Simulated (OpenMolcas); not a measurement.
# V³⁺ among point charges: CASSCF and CASPT2 levels and susceptibility

How does a field of 6 point charges split the states of V³⁺, and what χT follows?

The numbers are computed with OpenMolcas 26.06 (state-averaged CASSCF and CASPT2, spin-orbit coupling by RASSI with atomic mean-field integrals), except any that are marked as measured or tabulated.

### 1 The atom as given

- Species: V³⁺ (vanadium, Z = 23, 20 electrons)
- Basis: ANO-RCC-VTZP [6s5p3d2f1g], 59 functions
- Scalar Hamiltonian: DKH2, point nucleus
- Inactive shells: 1s 2s 2p 3s 3p
- Active space: 2 electrons in 5 orbitals (3d)
- Some configurations of this space: 3d2
- Orbitals: optimised for each spin and parity, averaged over all roots

The outer shells:

3d2
```
3d [↑ ][↑ ][  ][  ][  ]
```

The ion sits among 6 point charges of -1 e arranged as a tetragonal octahedron (D4h), 1.94 Å from the ion, with the axial distance 1.668 Å.

The work runs as a chain of OpenMolcas steps in one folder; each step below is one input file. Labels, J, g values, rates, χT and fits are worked out afterwards by a script from the matrices that RASSI stores. The input lists half of the charges; inversion (Group=XYZ) makes the rest.

### 2 Basis and integrals

a.inp reads:

```
&GATEWAY
Coord
1

V 0.0 0.0 0.0
Basis=ANO-RCC-VTZP
Group=XYZ
NoMove
AngMom=0.0 0.0 0.0
AMFI
XField
3 Angstrom 0
1.940000 0.000000 0.000000 -1.000000
0.000000 1.940000 0.000000 -1.000000
0.000000 0.000000 1.668400 -1.000000
&SEWARD
```

The log of the run:

```text
Basis set label: V.ANO-RCC...6S5P3D2F1G.

      Electronic valence basis set:
      ------------------
      Associated Effective Charge  23.000000 au
      Associated Actual Charge     23.000000 au
      Nuclear Model: Point charge

      Shell  nPrim  nBasis  Cartesian Spherical Contaminant
         s      21       6        X
         p      15       5        X
         d      10       3                 X
         f       6       2                 X
         g       4       1                 X
                  Relativistic Douglas-Kroll-Hess integrals:
                    - DKH order of Hamiltonian: 2
                    - DKH order of Properties : 0
                  Atomic mean-field integrals
```

### 3 CASSCF: triplets of even parity, 10 roots

a.inp reads:

```
&RASSCF
FileOrb=start.orb
Symmetry=1
Spin=3
nActEl=2 0 0
Inactive=3 6
Ras2=5 0
CIRoot=10 10 1
SDav=10
CIMx=300
Iter=120 100
PrWF=0.3
OrbListing=Nothing
MaxOrb=0
>>> COPY $Project.JobIph JOB001
```

start.orb holds the contracted functions of the basis, ordered by shell, or the orbitals of the step before.

The log of the run, shortened:

```text
[...]
      Number of active orbitals                  5
[...]
      Spin quantum number                      1.0
[...]
      Active orbitals                            5   0
[...]
      Number of CSFs                            10
      Number of root(s) required                10
[...]
      Convergence after  8 iterations
[...]
      Natural orbitals and occupation numbers for root  1
      sym 1:   0.880847   0.119153   0.119153   0.880847   0.000000
      Natural orbitals and occupation numbers for root  2
      sym 1:  -0.000000   0.880847   0.880847   0.119153   0.119153
      Natural orbitals and occupation numbers for root  3
      sym 1:  -0.000000   0.769862   0.230138   0.769862   0.230138
::    RASSCF root number  1 Total energy:   -951.57644914
::    RASSCF root number  2 Total energy:   -951.57644914
::    RASSCF root number  3 Total energy:   -951.57114872
[...]
::    RASSCF root number  7 Total energy:   -951.53791439
::    RASSCF root number  8 Total energy:   -951.50132744
::    RASSCF root number  9 Total energy:   -951.47786707
::    RASSCF root number 10 Total energy:   -951.47786707
```

### 4 CASSCF: singlets of even parity, 15 roots

a.inp reads:

```
&RASSCF
FileOrb=start.orb
Symmetry=1
Spin=1
nActEl=2 0 0
Inactive=3 6
Ras2=5 0
CIRoot=15 15 1
SDav=15
CIMx=300
Iter=120 100
PrWF=0.3
OrbListing=Nothing
MaxOrb=0
>>> COPY $Project.JobIph JOB002
```

The log of the run, shortened:

```text
[...]
      Number of active orbitals                  5
[...]
      Spin quantum number                      0.0
[...]
      Active orbitals                            5   0
[...]
      Number of CSFs                            15
      Number of root(s) required                15
[...]
      Convergence after  8 iterations
[...]
      Natural orbitals and occupation numbers for root  1
      sym 1:   1.333266   0.229693   0.092119   0.115228   0.229693
      Natural orbitals and occupation numbers for root  2
      sym 1:   0.722178   0.722178   0.000000   0.277822   0.277822
      Natural orbitals and occupation numbers for root  3
      sym 1:   0.722178   0.277822  -0.000000   0.722178   0.277822
::    RASSCF root number  1 Total energy:   -951.51132064
::    RASSCF root number  2 Total energy:   -951.51117924
::    RASSCF root number  3 Total energy:   -951.51117924
[...]
::    RASSCF root number 12 Total energy:   -951.44907209
::    RASSCF root number 13 Total energy:   -951.44907209
::    RASSCF root number 14 Total energy:   -951.44152671
::    RASSCF root number 15 Total energy:   -951.32133899
```

### 5 RASSI: spin-orbit coupling between the states

a.inp reads:

```
&RASSI
NrOfJobIphs=2 10 15
1 2 3 4 5 6 7 8 9 10
1 2 3 4 5 6 7 8 9 10 11 12 13 14 15
IphNames
JOB001
JOB002
EJob
SpinOrbit
DIPRint=1.0
SOCoupling=1000.0
Subsets=2
Property=9
'ANGMOM' 1 'ANGMOM' 2 'ANGMOM' 3 'MLTPL  1' 1 'MLTPL  1' 2 'MLTPL  1' 3
'AMFI' 1 'AMFI' 2 'AMFI' 3
SOProperty=3
'ANGMOM' 1 'ANGMOM' 2 'ANGMOM' 3
```

The log of the run, shortened:

```text
SPIN-FREE ENERGIES:
  (Shifted by EMIN (a.u.) =       -951.5764491391)
 SF State       Relative EMIN(au)   Rel lowest level(eV)    D:o, cm**(-1)      L_eff
     1             0.0000000000        0.0000000000              0.0000         3.0
     2             0.0000000000        0.0000000000              0.0000         3.0
     3             0.0053004230        0.1442318584           1163.3084         3.0
     4             0.0163857127        0.4458779583           3596.2483         3.0
     5             0.0163857127        0.4458779583           3596.2483         3.0
     6             0.0229459393        0.6243908173           5036.0516         3.0
     7             0.0385347475        1.0485838977           8457.3995         3.0
    11             0.0651284957        1.7722366508          14294.0526         2.6
    12             0.0652698949        1.7760843200          14325.0861         2.2
    13             0.0652698949        1.7760843200          14325.0861         2.2
[...]
Eigenvalues of complex Hamiltonian:
   -----------------------------------
  (Shifted by EMIN (a.u.) =       -951.5764491391)
 SO State       Relative EMIN(au)   Rel lowest level(eV)    D:o, cm**(-1)     J-value
     1            -0.0011361337        0.0000000000              0.0000         1.8
     2            -0.0010772320        0.0016027977             12.9274         1.8
     3            -0.0000920515        0.0284109244            229.1496         2.0
     4            -0.0000920515        0.0284109244            229.1496         2.0
     5             0.0008164468        0.0531324225            428.5419         1.8
     6             0.0009763730        0.0574842366            463.6416         2.0
     7             0.0052492583        0.1737553672           1401.4315         3.1
     8             0.0052492583        0.1737553672           1401.4315         3.1
     9             0.0052498644        0.1737718607           1401.5646         3.2
    10             0.0163463438        0.4757224486           3836.9603         2.7
    11             0.0163866987        0.4768205612           3845.8172         2.9
[...]
```

These steps: 5.6 s of run time, 1 thread, shared host.

States without spin-orbit coupling:

| state | degeneracy | E (cm-1) | free-ion L (%) |
| --- | --- | --- | --- |
| 3E | 2 | 0 | F (99) |
| 3A2 | 1 | 1163 | F (100) |
| 3E | 2 | 3596 | F (98) |
| 3B2 | 1 | 5036 | F (100) |
| 3B1 | 1 | 8457 | F (100) |
| 1A1 | 1 | 14294 | D (74) |
| 1E | 2 | 14325 | D (91) |
| 1B2 | 1 | 16475 | D (94) |
| 3A2 | 1 | 16487 | P (100) |
| 1B1 | 1 | 17252 | D (83) |
| 1A2 | 1 | 20873 | G (100) |
| 3E | 2 | 21636 | P (97) |
| 1A1 | 1 | 21970 | G (87) |
| 1E | 2 | 22013 | G (94) |
| 1B2 | 1 | 24359 | G (94) |
| 1B1 | 1 | 27062 | G (83) |
| 1E | 2 | 27956 | G (97) |
| 1A1 | 1 | 29612 | G (84) |
| 1A1 | 1 | 55990 | S (95) |

With spin-orbit coupling:

```tsv
E (cm-1)	Degeneracy	Label	2S+1	g
0.0	1	B1	3	
12.9	1	B2	3	
229.1	2	E	3	0.00 0.00 4.17
428.5	1	A1	3	
463.6	1	A2	3	
1401	2	E	3	0.00 0.00 3.83
1402	1	A1	3	
3837	1	A2	3	
3846	2	E	3	0.00 0.00 0.33
3850	1	B2	3	
3857	1	B1	3	
3875	1	A1	3	
5283	2	E	3	0.00 0.00 3.51
5309	1	B1	3	
8721	1	B2	3	
8724	2	E	3	0.00 0.00 4.48
14524	1	A1	1	
14563	2	E	1	0.00 0.00 1.58
16715	1	B2	1	
16750	1	A1	3	
16753	2	E	3	0.00 0.00 3.98
17485	1	B1	1	
21125	1	A2	1	
21768	1	A1	3
```

Principal g values are given for doublets only; a zero marks a field direction without first-order Zeeman splitting.

Powder χT (cm³ K/mol): 0.01 at 2 K, 0.02 at 5 K, 0.03 at 10 K, 0.07 at 20 K, 0.16 at 50 K, 0.32 at 100 K, 0.49 at 150 K, 0.64 at 200 K, 0.77 at 250 K, 0.88 at 300 K.

Orbitals of the lowest block (energies include the constant potential of the surroundings):

| shell | space | energy (hartree) | mean occupation | ⟨r²⟩ (bohr²) |
| --- | --- | --- | --- | --- |
| 1s | inactive | -202.4250 | 2.000 | 0.00589 |
| 2s | inactive | -23.7435 | 2.000 | 0.111 |
| 2p | inactive | -19.6482 | 6.000 | 0.0916 |
| 3s | inactive | -2.7505 | 2.000 | 1.01 |
| 3p | inactive | -1.5354 | 6.000 | 1.17 |
| 3d | RAS2 |  | 2.000 | 1.74 |

### 6 CASPT2: IPEA 0.25, imaginary shift 0.1 (closed shells correlated: 3s 3p)

a.inp reads:

```
>>> COPY JOB001 $Project.JobIph
&CASPT2
Multistate=10 1 2 3 4 5 6 7 8 9 10
NoMult
Frozen=2 3
IPEA=0.25
Imaginary=0.1
MaxIter=60
WThr=0.0 0.3 0.05
PrWF=0.5
NoMix
>>> COPY JOB002 $Project.JobIph
&CASPT2
Multistate=15 1 2 3 4 5 6 7 8 9 10 11 12 13 14 15
NoMult
Frozen=2 3
IPEA=0.25
Imaginary=0.1
MaxIter=60
WThr=0.0 0.3 0.05
PrWF=0.5
NoMix
```

The log of the run, shortened:

```text
[...]
      Active orbitals                            5   0
[...]
      E2 (Variational):          -0.2950019599
      Total energy:            -951.8714510990
[...]
::    CASPT2 Root  1     Total energy:   -951.87145110
::    CASPT2 Root  2     Total energy:   -951.87145110
[...]
::    CASPT2 Root 12     Total energy:   -951.75366526
::    CASPT2 Root 13     Total energy:   -951.75366528
::    CASPT2 Root 14     Total energy:   -951.74797314
::    CASPT2 Root 15     Total energy:   -951.65544185
```

This run took 3.3 s in all on 1 thread, shared host.

SS-CASPT2: lowest energy less the reference's lowest, -0.2950 hartree; reference weights 0.944 to 0.958.

Spin-free states, with their symmetry labels:

| state | degeneracy | E (cm-1) | free-ion L (%) |
| --- | --- | --- | --- |
| 3E | 2 | 0 | F (99) |
| 3A2 | 1 | 1049 | F (100) |
| 3E | 2 | 3653 | F (98) |
| 3B2 | 1 | 5574 | F (100) |
| 3B1 | 1 | 9033 | F (100) |
| 1E | 2 | 11250 | D (91) |
| 1A1 | 1 | 12004 | D (74) |
| 1B2 | 1 | 13275 | D (94) |
| 3A2 | 1 | 13744 | P (100) |
| 1B1 | 1 | 14446 | D (83) |
| 1A2 | 1 | 18990 | G (100) |
| 3E | 2 | 19094 | P (97) |
| 1E | 2 | 19130 | G (94) |
| 1A1 | 1 | 20138 | G (87) |
| 1B2 | 1 | 21459 | G (94) |
| 1B1 | 1 | 24485 | G (83) |
| 1E | 2 | 25851 | G (97) |
| 1A1 | 1 | 27100 | G (84) |
| 1A1 | 1 | 47409 | S (95) |

With spin-orbit coupling:

```
E (cm-1)  Degeneracy  Label  2S+1               g
       0           1     B1     3                
      12           1     B2     3                
     230           2      E     3  0.00 0.00 4.14
     420           1     A1     3                
     460           1     A2     3                
    1290           2      E     3  0.00 0.00 3.82
    1290           1     A1     3                
    3890           1     A2     3                
    3900           2      E     3  0.00 0.00 0.33
    3910           1     B2     3                
    3920           1     B1     3                
    3930           1     A1     3                
    5820           2      E     3  0.00 0.00 3.51
    5840           1     B1     3                
    9290           1     B2     3                
    9300           2      E     3  0.00 0.00 4.47
   11500           2      E     1  0.00 0.00 1.56
   12230           1     A1     1                
   13520           1     B2     1                
   14010           2      E     3  0.00 0.00 3.98
   14010           1     A1     3                
   14680           1     B1     1                
   19230           1     A2     3                
   19230           1     A1     3
```

Powder χT (cm³ K/mol): 0.01 at 2 K, 0.02 at 5 K, 0.04 at 10 K, 0.07 at 20 K, 0.16 at 50 K, 0.32 at 100 K, 0.49 at 150 K, 0.64 at 200 K, 0.77 at 250 K, 0.88 at 300 K.

### 7 The methods side by side

A. CASSCF
B. SS-CASPT2, IPEA 0.25, imaginary shift 0.1 (closed shells correlated: 3s 3p)

| method | ground state | first state of that spin (cm-1) | first gap with spin-orbit (cm-1) | χT at 300 K |
| --- | --- | --- | --- | --- |
| A | 3E | 3A2 1163 | 12.9 | 0.88 |
| B | 3E | 3A2 1049 | 11.7 | 0.88 |

### 8 Summary of results

| quantity | value |
| --- | --- |
| method | SS-CASPT2, IPEA 0.25, imaginary shift 0.1 (closed shells correlated: 3s 3p) |
| spin-free ground state | 3E, 2-fold in its orbital part |
| first state of the same spin within the active space | 3A2 at 1050 cm⁻¹ |
| lowest level | 1-fold B1 |
| next level | 11.7 cm⁻¹ |
| χT at 300 K | 0.88 cm³ K/mol |
| effective moment at 300 K | 2.66 μB |

Cost by method:

| method | time of its own steps | time with the reference |
| --- | --- | --- |
| A. CASSCF | 5.6 s | 5.6 s |
| B. SS-CASPT2, IPEA 0.25, imaginary shift 0.1, +3s 3p | 3.3 s | 8.9 s |

Times are of one thread on a shared host.

**Reading.** The spin-free ground state (3E) comes to 99 % from free-ion F terms and keeps the highest spin of the shell. χT at 300 K is 0.88, against 1.00 cm³ K/mol for the spin alone, so spin-orbit coupling lowers it. The field of point charges can differ much from that of real complexes. This is an electrostatic model: the charges have no orbitals.
